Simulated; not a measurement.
**C2CrO2: relaxing the atoms**

The task, for C2CrO2: 2 runs in a chain (relaxing the atoms).

Computed with an electronic-structure code (DFT unrestricted B3LYP, Gaussian basis def2-TZVPD, and further levels as typed in the inputs, unless a step's input says otherwise).

**1. Starting point**

Bond lengths: Cr1–C2 1.944 Å, C2–O3 1.145 Å, Cr1–C4 1.909 Å, C4–O5 1.139 Å. Angles: Cr1–C2–O3 176.2°, C2–Cr1–C4 89.3°, Cr1–C4–O5 177.5°.

Coordinates:

```xyz
5

Cr    0.0009    0.0109   -0.0195
C    -0.0139   -0.0230    1.9241
O     0.0173    0.0220    3.0679
C     1.9098   -0.0118    0.0192
O     3.0488   -0.0066   -0.0038
```

**2. Relaxing the atoms: C2CrO2, charge -1**

The input, input.yaml:

```yaml
relax:
  f_tol: 0.005
  max_steps: 200
crystal:
  periodic: [false, false, false]
  atoms:
    - { symbol: Cr, position_ang: [0.000912, 0.010913, -0.01947] }
    - { symbol: C, position_ang: [-0.013863, -0.022965, 1.924098] }
    - { symbol: O, position_ang: [0.017278, 0.022046, 3.067948] }
    - { symbol: C, position_ang: [1.909764, -0.011834, 0.019164] }
    - { symbol: O, position_ang: [3.048767, -0.00664, -0.003784] }
magnetization:
  spin_polarized: true
  initial_magnetization: 5
total_charge: -1
basis:
  gaussian: { orbitals: def2-TZVPD }
hamiltonian:
  xc: { name: B3LYP }
```

Launch:

```sh
$ dft run input.yaml --threads 4 --pin off --max-ram 10240MiB --backend cpu --events-out ev --progress --plain --runs-dir out
```

The program printed:

```text
Warning: RAYON_NUM_THREADS=4 ignored (pool sized by the plan → 4); use --threads N
The last accepted step is kept in <dir> (removed where the run ends without a failure and the disk answers)
Engine: dft, x86_64-unknown-linux-gnu
Functional definition: B3LYP
  parameter a0 = 0.2
  parameter ax = 0.72
  parameter ac = 0.81
  exchange = (1 - a0 - ax)*slater_x + ax*b88_x + a0*exact_x
  correlation = (1 - ac)*vwn_rpa_c + ac*lyp_c
1203 factors; their error is unknown
mean field evaluation 1: about -34584.6204 eV, gradient 4.5e1 eV
mean field evaluation 2: about -34442.1223 eV, gradient 1.5e2 eV
mean field evaluation 4: about -34583.6309 eV, gradient 4.7e1 eV
mean field evaluation 8: about -34592.0300 eV, gradient 1.6e-1 eV
mean field evaluation 16: about -34592.0301 eV, gradient 1.5e-5 eV
mean field evaluation 32: about -34592.0196 eV, gradient 1.2e0 eV
mean field -34592.03013445 eV, -1271.2336601209 hartree, gradient 8.1e-6 eV, S^2 8.892513; 8 other end points of the search recorded, 0 dependent functions left out
the calculation of the forces begins
reference -34592.03038428 eV, -1271.2336693021 hartree; 29, 24 occupied and 173, 178 virtual orbitals, 1203 factors
relax step   1: F+E_penalty+E_count = -34592.03013445 eV  Δ(F+E_penalty+E_count) = +0.000e0 eV  max|allowed force component| = 2.985e0 eV/Å  Δτ_max = 0.0000 Å  (217 SCF iters, accepted)
these checks for a lower state are left out or cut short: starts, cluster_reference, orbital_swaps, neighbouring_geometries, increment
1203 factors; their error is unknown
mean field -34592.17956526 eV, -1271.2391516020 hartree, gradient 9.5e-6 eV, S^2 8.902193; 0 other end points of the search recorded, 0 dependent functions left out
the calculation of the forces begins
reference -34592.17981934 eV, -1271.2391609391 hartree; 29, 24 occupied and 173, 178 virtual orbitals, 1203 factors
relax step   2: F+E_penalty+E_count = -34592.17956526 eV  Δ(F+E_penalty+E_count) = -1.494e-1 eV  max|allowed force component| = 2.887e-1 eV/Å  Δτ_max = 0.1333 Å  (78 SCF iters, accepted)
these checks for a lower state are left out or cut short: starts, cluster_reference, orbital_swaps, neighbouring_geometries, increment
1203 factors; their error is unknown
mean field evaluation 64: about -34592.1936 eV, gradient 3.4e-3 eV
mean field -34592.19355382 eV, -1271.2396656721 hartree, gradient 2.7e-6 eV, S^2 8.905977; 0 other end points of the search recorded, 0 dependent functions left out
the calculation of the forces begins
reference -34592.19380971 eV, -1271.2396750758 hartree; 29, 24 occupied and 173, 178 virtual orbitals, 1203 factors
relax step   3: F+E_penalty+E_count = -34592.19355382 eV  Δ(F+E_penalty+E_count) = -1.399e-2 eV  max|allowed force component| = 1.654e-1 eV/Å  Δτ_max = 0.0907 Å  (77 SCF iters, accepted)
these checks for a lower state are left out or cut short: starts, cluster_reference, orbital_swaps, neighbouring_geometries, increment
1203 factors; their error is unknown
mean field -34592.19587588 eV, -1271.2397510060 hartree, gradient 6.4e-6 eV, S^2 8.904227; 0 other end points of the search recorded, 0 dependent functions left out
the calculation of the forces begins
reference -34592.19613162 eV, -1271.2397604042 hartree; 29, 24 occupied and 173, 178 virtual orbitals, 1203 factors
relax step   4: F+E_penalty+E_count = -34592.19587588 eV  Δ(F+E_penalty+E_count) = -2.322e-3 eV  max|allowed force component| = 2.543e-1 eV/Å  Δτ_max = 0.0540 Å  (92 SCF iters, accepted)
these checks for a lower state are left out or cut short: starts, cluster_reference, orbital_swaps, neighbouring_geometries, increment
1203 factors; their error is unknown
mean field evaluation 96: about -34592.1987 eV, gradient 1.8e-5 eV
mean field -34592.19868196 eV, -1271.2398541278 hartree, gradient 5.3e-6 eV, S^2 8.902631; 0 other end points of the search recorded, 0 dependent functions left out
the calculation of the forces begins
reference -34592.19893820 eV, -1271.2398635442 hartree; 29, 24 occupied and 173, 178 virtual orbitals, 1203 factors
relax step   5: F+E_penalty+E_count = -34592.19868196 eV  Δ(F+E_penalty+E_count) = -2.806e-3 eV  max|allowed force component| = 4.058e-2 eV/Å  Δτ_max = 0.0438 Å  (78 SCF iters, accepted)
these checks for a lower state are left out or cut short: starts, cluster_reference, orbital_swaps, neighbouring_geometries, increment
1203 factors; their error is unknown
mean field -34592.19934704 eV, -1271.2398785689 hartree, gradient 3.2e-6 eV, S^2 8.899331; 0 other end points of the search recorded, 0 dependent functions left out
the calculation of the forces begins
reference -34592.19960328 eV, -1271.2398879855 hartree; 29, 24 occupied and 173, 178 virtual orbitals, 1203 factors
relax step   6: F+E_penalty+E_count = -34592.19934704 eV  Δ(F+E_penalty+E_count) = -6.651e-4 eV  max|allowed force component| = 6.281e-2 eV/Å  Δτ_max = 0.0362 Å  (79 SCF iters, accepted)
these checks for a lower state are left out or cut short: starts, cluster_reference, orbital_swaps, neighbouring_geometries, increment
1203 factors; their error is unknown
mean field -34592.19961538 eV, -1271.2398884303 hartree, gradient 9.8e-6 eV, S^2 8.897047; 0 other end points of the search recorded, 0 dependent functions left out
the calculation of the forces begins
reference -34592.19987149 eV, -1271.2398978419 hartree; 29, 24 occupied and 173, 178 virtual orbitals, 1203 factors
relax step   7: F+E_penalty+E_count = -34592.19961538 eV  Δ(F+E_penalty+E_count) = -2.683e-4 eV  max|allowed force component| = 5.100e-2 eV/Å  Δτ_max = 0.0178 Å  (77 SCF iters, accepted)
these checks for a lower state are left out or cut short: starts, cluster_reference, orbital_swaps, neighbouring_geometries, increment
1203 factors; their error is unknown
mean field evaluation 128: about -34592.1997 eV, gradient 1.7e-3 eV
mean field -34592.19969072 eV, -1271.2398911990 hartree, gradient 5.6e-6 eV, S^2 8.896250; 0 other end points of the search recorded, 0 dependent functions left out
the calculation of the forces begins
reference -34592.19994674 eV, -1271.2399006075 hartree; 29, 24 occupied and 173, 178 virtual orbitals, 1203 factors
relax step   8: F+E_penalty+E_count = -34592.19969072 eV  Δ(F+E_penalty+E_count) = -7.534e-5 eV  max|allowed force component| = 1.400e-2 eV/Å  Δτ_max = 0.0066 Å  (80 SCF iters, accepted)
these checks for a lower state are left out or cut short: starts, cluster_reference, orbital_swaps, neighbouring_geometries, increment
1203 factors; their error is unknown
mean field -34592.19969712 eV, -1271.2398914339 hartree, gradient 7.9e-6 eV, S^2 8.896332; 0 other end points of the search recorded, 0 dependent functions left out
the calculation of the forces begins
reference -34592.19995313 eV, -1271.2399008424 hartree; 29, 24 occupied and 173, 178 virtual orbitals, 1203 factors
relax step   9: F+E_penalty+E_count = -34592.19969712 eV  Δ(F+E_penalty+E_count) = -6.394e-6 eV  max|allowed force component| = 2.376e-3 eV/Å  Δτ_max = 0.0008 Å  (71 SCF iters, accepted)
1203 factors; their error is unknown
mean field evaluation 160: about -34592.1892 eV, gradient 4.7e-1 eV
mean field -34592.19969712 eV, -1271.2398914339 hartree, gradient 7.9e-6 eV, S^2 8.896332; 9 other end points of the search recorded, 0 dependent functions left out
the calculation of the forces begins
reference -34592.19995313 eV, -1271.2399008424 hartree; 29, 24 occupied and 173, 178 virtual orbitals, 1203 factors
Total energy: -34592.19995313 eV, -1271.2399008424 hartree
Atom 0 at     0.112471    -0.000352     0.120601 Å, force    -0.000609    -0.001034    -0.000387 eV/Å
Atom 1 at    -0.142925     0.002584     2.080704 Å, force    -0.000752     0.002376     0.000312 eV/Å
Atom 2 at    -0.304302     0.007729     3.235638 Å, force     0.000509    -0.001495     0.000409 eV/Å
Atom 3 at     2.071632    -0.007368    -0.141729 Å, force     0.000360     0.000434    -0.000951 eV/Å
Atom 4 at     3.225984    -0.011073    -0.307258 Å, force     0.000492    -0.000280     0.000617 eV/Å
Dipole moment:     0.505670    -0.002965     0.503908 e Å
```

It took 76 s on 4 threads of Intel Xeon 6975P-C (Granite Rapids), shared host; peak memory 0.91 GiB.

Relaxation path:

```csv
step,energy from step 1 (eV),largest force component (eV/Å)
1,0.0000,2.9849
2,-0.1494,0.2887
3,-0.1634,0.1654
4,-0.1657,0.2543
5,-0.1685,0.0406
6,-0.1692,0.0628
7,-0.1695,0.0510
8,-0.1696,0.0140
9,-0.1696,0.0024
```

Step 1 is the start.

Before: Bond lengths: Cr1–C2 1.944 Å, C2–O3 1.145 Å, Cr1–C4 1.909 Å, C4–O5 1.139 Å. Angles: Cr1–C2–O3 176.2°, C2–Cr1–C4 89.3°, Cr1–C4–O5 177.5°.

After: Bond lengths: Cr1–C2 1.977 Å, C2–O3 1.166 Å, Cr1–C4 1.977 Å, C4–O5 1.166 Å. Angles: Cr1–C2–O3 179.4°, C2–Cr1–C4 105.1°, Cr1–C4–O5 179.5°.

**3. Relaxing the atoms: unrestricted PBE0, Gaussian basis def2-TZVPD**

Changes to input.yaml since step 2:

```diff
@@ -18,2 +18,2 @@
 hamiltonian:
-  xc: { name: B3LYP }
+  xc: pbe0
```

Launch:

```sh
$ dft run input.yaml --threads 4 --pin off --max-ram 10240MiB --backend cpu --events-out ev --progress --plain --runs-dir out
```

The program printed:

```text
Warning: RAYON_NUM_THREADS=4 ignored (pool sized by the plan → 4); use --threads N
[... 2 set-up lines as earlier in the session ...]
Functional definition: PBE0
  parameter a = 0.25
  parameter kappa = 0.804
  parameter beta = 0.06672455060314922
  exchange = (1 - a)*pbe_x(kappa = kappa, mu = beta*pi^2/3) + a*exact_x
  correlation = pbe_c(beta = beta)
1212 factors; their error is unknown
mean field evaluation 1: about -34572.4060 eV, gradient 4.1e1 eV
mean field evaluation 2: about -34446.5503 eV, gradient 1.4e2 eV
mean field evaluation 4: about -34573.5781 eV, gradient 3.7e1 eV
mean field evaluation 8: about -34578.6396 eV, gradient 1.4e0 eV
mean field evaluation 16: about -34578.7621 eV, gradient 1.2e-1 eV
mean field evaluation 32: about -34578.7622 eV, gradient 7.7e-5 eV
mean field evaluation 64: about -34578.5990 eV, gradient 9.0e-1 eV
mean field -34578.76217408 eV, -1270.7460715705 hartree, gradient 4.1e-6 eV, S^2 8.944748; 7 other end points of the search recorded, 0 dependent functions left out
the calculation of the forces begins
reference -34578.76222371 eV, -1270.7460733944 hartree; 29, 24 occupied and 173, 178 virtual orbitals, 1212 factors
relax step   1: F+E_penalty+E_count = -34578.76217408 eV  Δ(F+E_penalty+E_count) = +0.000e0 eV  max|allowed force component| = 2.696e0 eV/Å  Δτ_max = 0.0000 Å  (178 SCF iters, accepted)
these checks for a lower state are left out or cut short: starts, cluster_reference, orbital_swaps, neighbouring_geometries, increment
1212 factors; their error is unknown
mean field -34578.87244891 eV, -1270.7501240957 hartree, gradient 4.9e-6 eV, S^2 8.953691; 0 other end points of the search recorded, 0 dependent functions left out
the calculation of the forces begins
reference -34578.87249853 eV, -1270.7501259192 hartree; 29, 24 occupied and 173, 178 virtual orbitals, 1212 factors
relax step   2: F+E_penalty+E_count = -34578.87244891 eV  Δ(F+E_penalty+E_count) = -1.103e-1 eV  max|allowed force component| = 2.493e-1 eV/Å  Δτ_max = 0.0970 Å  (76 SCF iters, accepted)
these checks for a lower state are left out or cut short: starts, cluster_reference, orbital_swaps, neighbouring_geometries, increment
1212 factors; their error is unknown
mean field evaluation 96: about -34578.8814 eV, gradient 9.3e-6 eV
mean field -34578.88144925 eV, -1270.7504548522 hartree, gradient 9.3e-6 eV, S^2 8.959475; 0 other end points of the search recorded, 0 dependent functions left out
the calculation of the forces begins
reference -34578.88149877 eV, -1270.7504566722 hartree; 29, 24 occupied and 173, 178 virtual orbitals, 1212 factors
relax step   3: F+E_penalty+E_count = -34578.88144925 eV  Δ(F+E_penalty+E_count) = -9.000e-3 eV  max|allowed force component| = 1.290e-1 eV/Å  Δτ_max = 0.0458 Å  (79 SCF iters, accepted)
these checks for a lower state are left out or cut short: starts, cluster_reference, orbital_swaps, neighbouring_geometries, increment
1212 factors; their error is unknown
mean field -34578.88259776 eV, -1270.7504970591 hartree, gradient 4.9e-6 eV, S^2 8.961754; 0 other end points of the search recorded, 0 dependent functions left out
the calculation of the forces begins
reference -34578.88264727 eV, -1270.7504988787 hartree; 29, 24 occupied and 173, 178 virtual orbitals, 1212 factors
relax step   4: F+E_penalty+E_count = -34578.88259776 eV  Δ(F+E_penalty+E_count) = -1.149e-3 eV  max|allowed force component| = 5.371e-2 eV/Å  Δτ_max = 0.0139 Å  (77 SCF iters, accepted)
these checks for a lower state are left out or cut short: starts, cluster_reference, orbital_swaps, neighbouring_geometries, increment
1212 factors; their error is unknown
mean field -34578.88319469 eV, -1270.7505189960 hartree, gradient 5.1e-6 eV, S^2 8.961835; 0 other end points of the search recorded, 0 dependent functions left out
the calculation of the forces begins
reference -34578.88324419 eV, -1270.7505208151 hartree; 29, 24 occupied and 173, 178 virtual orbitals, 1212 factors
relax step   5: F+E_penalty+E_count = -34578.88319469 eV  Δ(F+E_penalty+E_count) = -5.969e-4 eV  max|allowed force component| = 2.776e-2 eV/Å  Δτ_max = 0.0145 Å  (78 SCF iters, accepted)
these checks for a lower state are left out or cut short: starts, cluster_reference, orbital_swaps, neighbouring_geometries, increment
1212 factors; their error is unknown
mean field evaluation 128: about -34578.8835 eV, gradient 4.9e-5 eV
mean field -34578.88351216 eV, -1270.7505306627 hartree, gradient 3.0e-6 eV, S^2 8.957734; 0 other end points of the search recorded, 0 dependent functions left out
the calculation of the forces begins
reference -34578.88356160 eV, -1270.7505324799 hartree; 29, 24 occupied and 173, 178 virtual orbitals, 1212 factors
relax step   6: F+E_penalty+E_count = -34578.88351216 eV  Δ(F+E_penalty+E_count) = -3.175e-4 eV  max|allowed force component| = 8.613e-3 eV/Å  Δτ_max = 0.0188 Å  (77 SCF iters, accepted)
these checks for a lower state are left out or cut short: starts, cluster_reference, orbital_swaps, neighbouring_geometries, increment
1212 factors; their error is unknown
mean field -34578.88351703 eV, -1270.7505308419 hartree, gradient 7.0e-6 eV, S^2 8.958135; 0 other end points of the search recorded, 0 dependent functions left out
the calculation of the forces begins
reference -34578.88356648 eV, -1270.7505326591 hartree; 29, 24 occupied and 173, 178 virtual orbitals, 1212 factors
relax step   7: F+E_penalty+E_count = -34578.88351703 eV  Δ(F+E_penalty+E_count) = -4.876e-6 eV  max|allowed force component| = 2.291e-4 eV/Å  Δτ_max = 0.0012 Å  (68 SCF iters, accepted)
1212 factors; their error is unknown
mean field evaluation 160: about -34578.7694 eV, gradient 1.9e-1 eV
mean field evaluation 192: about -34578.7754 eV, gradient 1.1e0 eV
mean field -34578.88351703 eV, -1270.7505308419 hartree, gradient 7.0e-6 eV, S^2 8.958135; 8 other end points of the search recorded, 0 dependent functions left out
the calculation of the forces begins
reference -34578.88356648 eV, -1270.7505326591 hartree; 29, 24 occupied and 173, 178 virtual orbitals, 1212 factors
Total energy: -34578.88356648 eV, -1270.7505326591 hartree
Atom 0 at     0.036794    -0.001326     0.044991 Å, force    -0.000056     0.000018     0.000039 eV/Å
Atom 1 at    -0.100062     0.003491     2.006939 Å, force     0.000160     0.000124    -0.000228 eV/Å
Atom 2 at    -0.132587     0.006396     3.169244 Å, force    -0.000168    -0.000079     0.000229 eV/Å
Atom 3 at     1.998263    -0.006829    -0.098392 Å, force    -0.000152    -0.000168     0.000084 eV/Å
Atom 4 at     3.160450    -0.010212    -0.134826 Å, force     0.000216     0.000106    -0.000123 eV/Å
Dipole moment:     0.583799    -0.000197     0.581868 e Å
```

Run time: 63 s. Hardware: 4 threads of Intel Xeon 6975P-C (Granite Rapids), shared host; peak memory 0.91 GiB.

The steps of the relaxation:

```
step  energy from step 1 (eV)  largest force component (eV/Å)
   1                   0.0000                          2.6961
   2                  -0.1103                          0.2493
   3                  -0.1193                          0.1290
   4                  -0.1204                          0.0537
   5                  -0.1210                          0.0278
   6                  -0.1213                          0.0086
   7                  -0.1213                          0.0002
```

Step 1 is the start.

Before: Bond lengths: Cr1–C2 1.944 Å, C2–O3 1.145 Å, Cr1–C4 1.909 Å, C4–O5 1.139 Å. Angles: Cr1–C2–O3 176.2°, C2–Cr1–C4 89.3°, Cr1–C4–O5 177.5°.

After: Bond lengths: Cr1–C2 1.967 Å, C2–O3 1.163 Å, Cr1–C4 1.967 Å, C4–O5 1.163 Å. Angles: Cr1–C2–O3 177.6°, C2–Cr1–C4 98.2°, Cr1–C4–O5 177.6°.

**4. Summary of results**

```
step                                          level  energy (eV)  charge  2S+1 typed  ⟨S²⟩  dipole (D)  time
   2  unrestricted B3LYP, Gaussian basis def2-TZVPD   -34592.200      -1           6  8.90         n/a  76 s
   3   unrestricted PBE0, Gaussian basis def2-TZVPD   -34578.884      -1           6  8.96         n/a  63 s
```

Totals of different systems or levels have different zeros; only balanced differences at one level mean anything.

**Reading.** The rows set the runs side by side; convergence of the settings was not tested in this session.
